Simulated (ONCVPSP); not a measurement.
# Pseudopotential generation for Cu: ONCV, PBE

Aim: build the potential from the settings below, then test how well it stands in for the atom: other configurations, scattering, ghost states and the plane-wave cutoff that it needs.

Method: ONCVPSP 4.0.1.1 (patched build), PBE, scalar-relativistic.

### 1 The design

The settings as typed:

* element: copper (Cu, Z = 29)
* type: optimised norm-conserving Vanderbilt (ONCV)
* frozen core: [Ne]
* valence charge: 19
* reference configuration: 3s2 3p6 3d10 4s1
* partial waves: 3s+4s: rc 0.95 bohr, ncon 4, nbas 8, qcut 15.4 1/bohr, 2 projectors; 3p: rc 1.00 bohr, ncon 4, nbas 8, qcut 15.5 1/bohr, 2 projectors, debl 3.4 Ha; 3d: rc 1.25 bohr, ncon 5, nbas 9, qcut 14 1/bohr, 2 projectors, debl 0.9 Ha
* local potential: polynomial inside 0.70 bohr (lpopt 5, dvloc0 0 Ha)
* core correction: not asked for

The outer shells as boxes (Hund's rule for the drawing; the calculation is spin-unpolarised):

```
[Ne] core
3s [↑↓]
3p [↑↓][↑↓][↑↓]
3d [↑↓][↑↓][↑↓][↑↓][↑↓]
4s [↑ ]
```

The nodes and maxima of the atom's own shells, from an earlier all-electron run, set the scale for the radii.

All-electron outer shells of the reference configuration (PBE, scalar-relativistic, ld1.x):

| shell | level (eV) | outermost node (bohr) | outermost maximum (bohr) |
| --- | --- | --- | --- |
| 2p | -916.98 | – | 0.16 |
| 3s | -114.70 | 0.29 | 0.61 |
| 3p | -72.14 | 0.26 | 0.62 |
| 3d | -5.04 | – | 0.60 |
| 4s | -4.61 | 0.89 | 2.27 |
| 4p | -0.70 | 0.97 | 3.65 |

### 2 Generation

Cu.dat reads:

```
# ATOM AND REFERENCE CONFIGURATION
# atsym  z   nc   nv     iexc    psfile
  Cu 29.00    3    4        4      upf
#
#   n    l    f
    1    0    2.00
    2    0    2.00
    2    1    6.00
    3    0    2.00
    3    1    6.00
    3    2   10.00
    4    0    1.00
#
# PSEUDOPOTENTIAL AND OPTIMIZATION
# lmax
    2
#
#   l,   rc,      ep,       ncon, nbas, qcut
    0    0.95    0.00    4    8   15.40
    1    1.00    0.00    4    8   15.50
    2    1.25    0.00    5    9   14.00
#
# LOCAL POTENTIAL
# lloc, lpopt,  rc(5),   dvloc0
    4    5    0.70    0.00
#
# VANDERBILT-KLEINMAN-BYLANDER PROJECTORs
# l, nproj, debl
    0    2    1.30
    1    2    3.40
    2    2    0.90
#
# MODEL CORE CHARGE
# icmod, fcfact, rcfact
    0    0.00    0.00
#
# LOG DERIVATIVE ANALYSIS
# epsh1, epsh2, depsh
   -6.00    5.00    0.04
#
# OUTPUT GRID
# rlmax, drl
    6.00    0.01
#
# TEST CONFIGURATIONS
# ncnf
    4
# nvcnf
#   n    l    f
    4
    3    0    2.00
    3    1    6.00
    3    2   10.00
    4    0    0.00
#
    4
    3    0    2.00
    3    1    6.00
    3    2    9.00
    4    0    0.00
#
    4
    3    0    2.00
    3    1    6.00
    3    2    8.00
    4    0    0.00
#
    4
    3    0    2.00
    3    1    6.00
    3    2   10.00
    4    0    0.50
#
```

Command:

```bash
oncvpsp.x < Cu.dat > Cu.out
```

The output, Cu.out (without the consistency checks and plot data):

```text
ONCVPSP  (Optimized Norm-Conservinng Vanderbilt PSeudopotential)
scalar-relativistic version 4.0.1.1, modified

#   n    l    f        energy (Ha)
    1    0    2.00    -3.2527452E+02
    2    0    2.00    -3.9045224E+01
    2    1    6.00    -3.3698282E+01
    3    0    2.00    -4.2152924E+00
    3    1    6.00    -2.6512387E+00
    3    2   10.00    -1.8516466E-01
    4    0    1.00    -1.6941097E-01

Reference configufation results
  iterations    31
  all-electron total energy (Ha)   -1.65484922D+03

Begin loop to  construct optimized pseudo wave functions
and semi-local pseudopoentials for all angular momenta

Calculating optimized projector #   1

 for l=   0

    Fraction of norm inside rc  0.827054
    Optimizing pswf for qcut=  15.38 a_B^-1,  ecut= 118.31 Ha
    Residual kinetic energy error=  6.37D-08 Ha

    Energy error per electron        Cutoff
         Ha          eV             Ha
         0.01000     0.27211       58.85
         0.00100     0.02721       74.68
         0.00010     0.00272       87.44
         0.00001     0.00027       98.18

Calculating optimized projector #   2

 for l=   0

    Fraction of norm inside rc  0.022015
    Optimizing pswf for qcut=  15.38 a_B^-1,  ecut= 118.31 Ha
    Residual kinetic energy error=  6.74D-09 Ha

    Energy error per electron        Cutoff
         Ha          eV             Ha
         0.01000     0.27211       37.31
         0.00100     0.02721       58.43
         0.00010     0.00272       75.25
         0.00001     0.00027       88.93

   Wellstate for l =  1  n =  4
     eigenvalue =   0.7488
     asymptotic potential =   1.2488
     half-point radius =  2.1876

Calculating optimized projector #   1

 for l=   1

    Fraction of norm inside rc  0.815816
    Optimizing pswf for qcut=  15.50 a_B^-1,  ecut= 120.05 Ha
    Residual kinetic energy error=  2.11D-08 Ha

    Energy error per electron        Cutoff
         Ha          eV             Ha
         0.01000     0.27211       35.27
         0.00100     0.02721       43.96
         0.00010     0.00272       53.23
         0.00001     0.00027       85.17

Calculating optimized projector #   2

 for l=   1

    Fraction of norm inside rc  0.061741
    Optimizing pswf for qcut=  15.50 a_B^-1,  ecut= 120.05 Ha
    Residual kinetic energy error=  1.10D-08 Ha

    Energy error per electron        Cutoff
         Ha          eV             Ha
         0.01000     0.27211       28.95
         0.00100     0.02721       38.55
         0.00010     0.00272       47.68
         0.00001     0.00027       82.15

   Wellstate for l =  2  n =  4
     eigenvalue =   0.7148
     asymptotic potential =   1.2148
     half-point radius =  3.8001

Calculating optimized projector #   1

 for l=   2

    Fraction of norm inside rc  0.727736
    Optimizing pswf for qcut=  13.99 a_B^-1,  ecut=  97.88 Ha
    Residual kinetic energy error=  1.64D-05 Ha

    Energy error per electron        Cutoff
         Ha          eV             Ha
         0.01000     0.27211       63.60
         0.00100     0.02721       75.65
         0.00010     0.00272       85.56
         0.00001     0.00027      239.68

Calculating optimized projector #   2

 for l=   2

    Fraction of norm inside rc  0.086079
    Optimizing pswf for qcut=  13.99 a_B^-1,  ecut=  97.88 Ha
    Residual kinetic energy error=  8.02D-07 Ha

    Energy error per electron        Cutoff
         Ha          eV             Ha
         0.01000     0.27211       55.16
         0.00100     0.02721       69.53
         0.00010     0.00272       81.01
         0.00001     0.00027       89.79

Construct Vanderbilt / Kleinmman-Bylander projectors

B matrix Hermiticity error, ll=   0
   1   2    4.4387E-04

  Orthonormal projector coefficients  3.1828E+01  3.2841E+00

B matrix Hermiticity error, ll=   1
   1   2    5.5570E-04

  Orthonormal projector coefficients  1.1557E+01  1.9310E+00

B matrix Hermiticity error, ll=   2
   1   2    1.0122E-04

  Orthonormal projector coefficients -7.7553E+00 -3.3631E+00

Pseudoatom total energy -194.619319

Diagnostic tests using Vanderbilt-Kleinman-Bylander pseudopotentials
  1 or more projectors used as specified by nproj input data

   l    rcore       rmatch      e in        delta e   norm test  slope test

   0   0.9503571   0.9792120  -4.2152924  -0.0000152   1.0002318   1.0002505
   0   0.9503571   0.9792120  -0.1694110   0.0000094   1.0001224   1.0000975

   1   1.0029254   1.0333764  -2.6512387  -0.0000121   1.0002030   1.0002364
   1   1.0029254   1.0333764   0.7487613   0.0000636   1.0004749   1.0004749

   2   1.2513936   1.2893886  -0.1851647  -0.0000043   1.0001341   1.0001403
   2   1.2513936   1.2893886   0.7148353  -0.0000047   1.0002712   1.0002712

 Testing for bound ghosts
   n   l    E NL Schr. Eq   E Basis Diag.   E Cutoff

   1   0       -4.215308       -4.215198    291.08
   2   0       -0.169402        0.379603    291.08

   2   1       -2.651251       -2.650923    301.30

   3   2       -0.185169       -0.177261    283.02

 Testing for highly-localized positive-energy ghosts
       l    <radius>/rc     E Basis Diag.   E Cutoff

Test configuration 0

   n   l     f        eae           eps        diff
   1   0  2.0000 -325.27451999
   2   0  2.0000  -39.04522397
   2   1  6.0000  -33.69828223
   3   0  2.0000   -4.21529237   -4.21530761   -1.52D-05
   3   1  6.0000   -2.65123870   -2.65125082   -1.21D-05
   3   2 10.0000   -0.18516466   -0.18516900   -4.34D-06
   4   0  1.0000   -0.16941097   -0.16940158    9.39D-06

    Total energies and differences
      AE_ref= -1.65484922D+03  AE_tst= -1.65484922D+03  dif=  0.00D+00
      PS_ref= -1.94619319D+02  PS_tst= -1.94619319D+02  dif= -6.59D-12
      PSP excitation error=  6.59D-12

Test configuration 1

   n   l     f        eae           eps        diff
   1   0  2.0000 -325.59186900
   2   0  2.0000  -39.35290449
   2   1  6.0000  -34.00678728
   3   0  2.0000   -4.53200588   -4.53153470    4.71D-04
   3   1  6.0000   -2.96913099   -2.96858090    5.50D-04
   3   2 10.0000   -0.50194273   -0.50199275   -5.00D-05

    Total energies and differences
      AE_ref= -1.65484922D+03  AE_tst= -1.65454971D+03  dif=  3.00D-01
      PS_ref= -1.94619319D+02  PS_tst= -1.94319917D+02  dif=  2.99D-01
      PSP excitation error=  1.11D-04

Test configuration 2

   n   l     f        eae           eps        diff
   1   0  2.0000 -326.21755518
   2   0  2.0000  -39.99094519
   2   1  6.0000  -34.64342349
   3   0  2.0000   -5.15541721   -5.15542098   -3.77D-06
   3   1  6.0000   -3.58743895   -3.58745457   -1.56D-05
   3   2  9.0000   -1.08881248   -1.08875587    5.66D-05

    Total energies and differences
      AE_ref= -1.65484922D+03  AE_tst= -1.65376575D+03  dif=  1.08D+00
      PS_ref= -1.94619319D+02  PS_tst= -1.93535854D+02  dif=  1.08D+00
      PSP excitation error=  3.46D-06

Test configuration 3

psatom: WARNING lschvkbb convergence error n,l,iter=   3   2   3
ea(ii),et,emin,emax -1.851690E-01 -2.036859E-01 -2.036859E-01 -2.036859E-01
run_config: WARNING for fully non-local PS atom, stg. 1
 WARNING no output for configuration 4

Test configuration 4

   n   l     f        eae           eps        diff
   1   0  2.0000 -325.42463590
   2   0  2.0000  -39.19106666
   2   1  6.0000  -33.84449351
   3   0  2.0000   -4.36527124   -4.36506392    2.07D-04
   3   1  6.0000   -2.80180085   -2.80155692    2.44D-04
   3   2 10.0000   -0.33555824   -0.33557986   -2.16D-05
   4   0  0.5000   -0.29759291   -0.29752441    6.85D-05

    Total energies and differences
      AE_ref= -1.65484922D+03  AE_tst= -1.65473295D+03  dif=  1.16D-01
      PS_ref= -1.94619319D+02  PS_tst= -1.94503111D+02  dif=  1.16D-01
      PSP excitation error=  6.78D-05
```

It took 4.6 s on 1 thread of Intel Xeon Platinum 8375C at 2.90GHz, shared host.

Partial waves on a coarse radial grid (AE all-electron, PS pseudo):

| r (bohr) | 3p AE | 3p PS |
| --- | --- | --- |
| 0.062 | -0.4252 | 0.0345 |
| 0.125 | -0.6540 | 0.1353 |
| 0.188 | -0.4607 | 0.2895 |
| 0.250 | -0.0692 | 0.4746 |
| 0.312 | 0.3488 | 0.6709 |
| 0.375 | 0.7094 | 0.8596 |
| 0.438 | 0.9735 | 1.0189 |
| 0.500 | 1.1380 | 1.1341 |
| 0.562 | 1.2225 | 1.2028 |
| 0.625 | 1.2444 | 1.2259 |
| 0.688 | 1.2201 | 1.2082 |
| 0.750 | 1.1661 | 1.1601 |
| 0.812 | 1.0937 | 1.0914 |
| 0.875 | 1.0100 | 1.0094 |
| 0.938 | 0.9223 | 0.9221 |
| 1.000 | 0.8363 | 0.8362 |
| 1.062 | 0.7533 | 0.7531 |
| 1.125 | 0.6736 | 0.6735 |
| 1.188 | 0.5997 | 0.5996 |
| 1.250 | 0.5329 | 0.5328 |
| 1.312 | 0.4722 | 0.4721 |
| 1.375 | 0.4165 | 0.4165 |
| 1.438 | 0.3667 | 0.3666 |
| 1.500 | 0.3228 | 0.3228 |
| 1.562 | 0.2838 | 0.2838 |
| 1.625 | 0.2487 | 0.2486 |

### 3 The configuration tests of the same run

1 test gave no usable energy difference (3s2 3p6 3d8 4s0).

Excitation and ionisation energies from 3s2 3p6 3d10 4s1, with the error of the potential.

| valence configuration | charge | ΔE all-electron (eV) | error AE − PS (meV) |
| --- | --- | --- | --- |
| 3s2 3p6 3d10 4s0 | +1 | 8.150 | +3.0 |
| 3s2 3p6 3d9 4s0 | +2 | 29.483 | +0.1 |
| 3s2 3p6 3d10 4s0.5 | +0.5 | 3.164 | +1.8 |

### 4 Logarithmic derivatives

Taken from the files of the generation run. The phase is arctan(r·R′/R) of the radial function R, unwrapped, with energies in Ha. A pole is an energy at which the radial function vanishes at the test radius. The pseudo phase is shifted by a multiple of π to meet the all-electron one at the reference energy. Levels narrower than the energy grid can be missing from the poles. The last column is the largest difference on the grid between −0.5 and +0.5 Ha.

| channel | radius (bohr) | reference (Ha) | poles AE | poles PS | window around the reference with phases within 0.05 rad (Ha) | largest difference near zero (rad) |
| --- | --- | --- | --- | --- | --- | --- |
| s | 0.96 | -0.17 | -1.53 | -1.53 | the whole range | 0.000 |
| p | 1.01 | -2.65 | -0.49 | -0.49 | the whole range | 0.000 |
| d | 1.27 | -0.19 | 0.75 | 0.75 | the whole range | 0.000 |

Phases (rad) along the scan:

| E (Ha) | s AE | s PS | p AE | p PS |
| --- | --- | --- | --- | --- |
| -5.96 | -0.422 | -0.422 | 0.808 | 0.808 |
| -5.40 | -0.797 | -0.797 | 0.612 | 0.612 |
| -4.84 | -1.054 | -1.054 | 0.290 | 0.290 |
| -4.28 | -1.221 | -1.221 | -0.188 | -0.188 |
| -3.72 | -1.336 | -1.336 | -0.679 | -0.679 |
| -3.16 | -1.418 | -1.418 | -1.020 | -1.020 |
| -2.60 | -1.481 | -1.481 | -1.230 | -1.230 |
| -2.04 | -1.532 | -1.532 | -1.364 | -1.364 |
| -1.48 | -1.574 | -1.574 | -1.457 | -1.457 |
| -0.92 | -1.611 | -1.611 | -1.527 | -1.527 |
| -0.36 | -1.644 | -1.644 | -1.583 | -1.583 |
| 0.20 | -1.675 | -1.675 | -1.631 | -1.631 |
| 0.76 | -1.706 | -1.706 | -1.673 | -1.673 |
| 1.32 | -1.736 | -1.736 | -1.714 | -1.714 |
| 1.88 | -1.767 | -1.767 | -1.755 | -1.755 |
| 2.44 | -1.800 | -1.800 | -1.798 | -1.798 |
| 3.00 | -1.836 | -1.836 | -1.844 | -1.844 |
| 3.56 | -1.877 | -1.877 | -1.897 | -1.897 |
| 4.12 | -1.923 | -1.924 | -1.961 | -1.961 |
| 4.68 | -1.980 | -1.980 | -2.041 | -2.041 |

### 5 Plane-wave cutoff and ghosts

Read off the output, the cutoffs (Ha) at which the residual kinetic energy of the hardest occupied pseudo-wave falls to 1 and 0.1 mHa per electron: 76 Ha and 87 Ha.

The program's own ghost test: no bound ghost flagged; no localised positive-energy state flagged.

Cutoff (Ha) at which the first wave of each channel reaches a given error (Ha per electron):

| error | s | p | d |
| --- | --- | --- | --- |
| 1.0e-02 | 58.8 | 35.3 | 63.6 |
| 3.2e-03 | 66.9 | 39.8 | 69.9 |
| 1.0e-03 | 74.7 | 44.0 | 75.7 |
| 3.2e-04 | 81.2 | 47.9 | 80.7 |
| 1.0e-04 | 87.4 | 53.2 | 85.6 |
| 3.2e-05 | 93.4 | 75.2 | 90.5 |
| 1.0e-05 | 98.2 | 85.2 | 239.7 |

### 6 What came out

| quantity | value |
| --- | --- |
| cutoffs for 1 and 0.1 mHa per electron, occupied waves | 76 Ha and 87 Ha |
| bound ghosts | none found |
| GHOST(+) flags | none at low energy |
| largest test error (AE − PS) | +3.0 meV, for 3s2 3p6 3d10 4s0 (1 test unsolved) |
| largest phase difference near zero energy, channels read | 0.000 rad |

**Reading.** The worst unpolarised test, 3s2 3p6 3d10 4s0, is off by 3.0 meV on 8.2 eV; by total energies transferability rates as very good where solved. Of the tests 1 gave no usable energy difference, which is a warning in itself. By its cutoff, 76 Ha for the looser tolerance, it is very hard. It is free of bound ghosts as far as tested. Near zero energy the phases of the channels with partial waves agree within 0.001 rad. These are tests on the free atom; a crystal test is still owed.
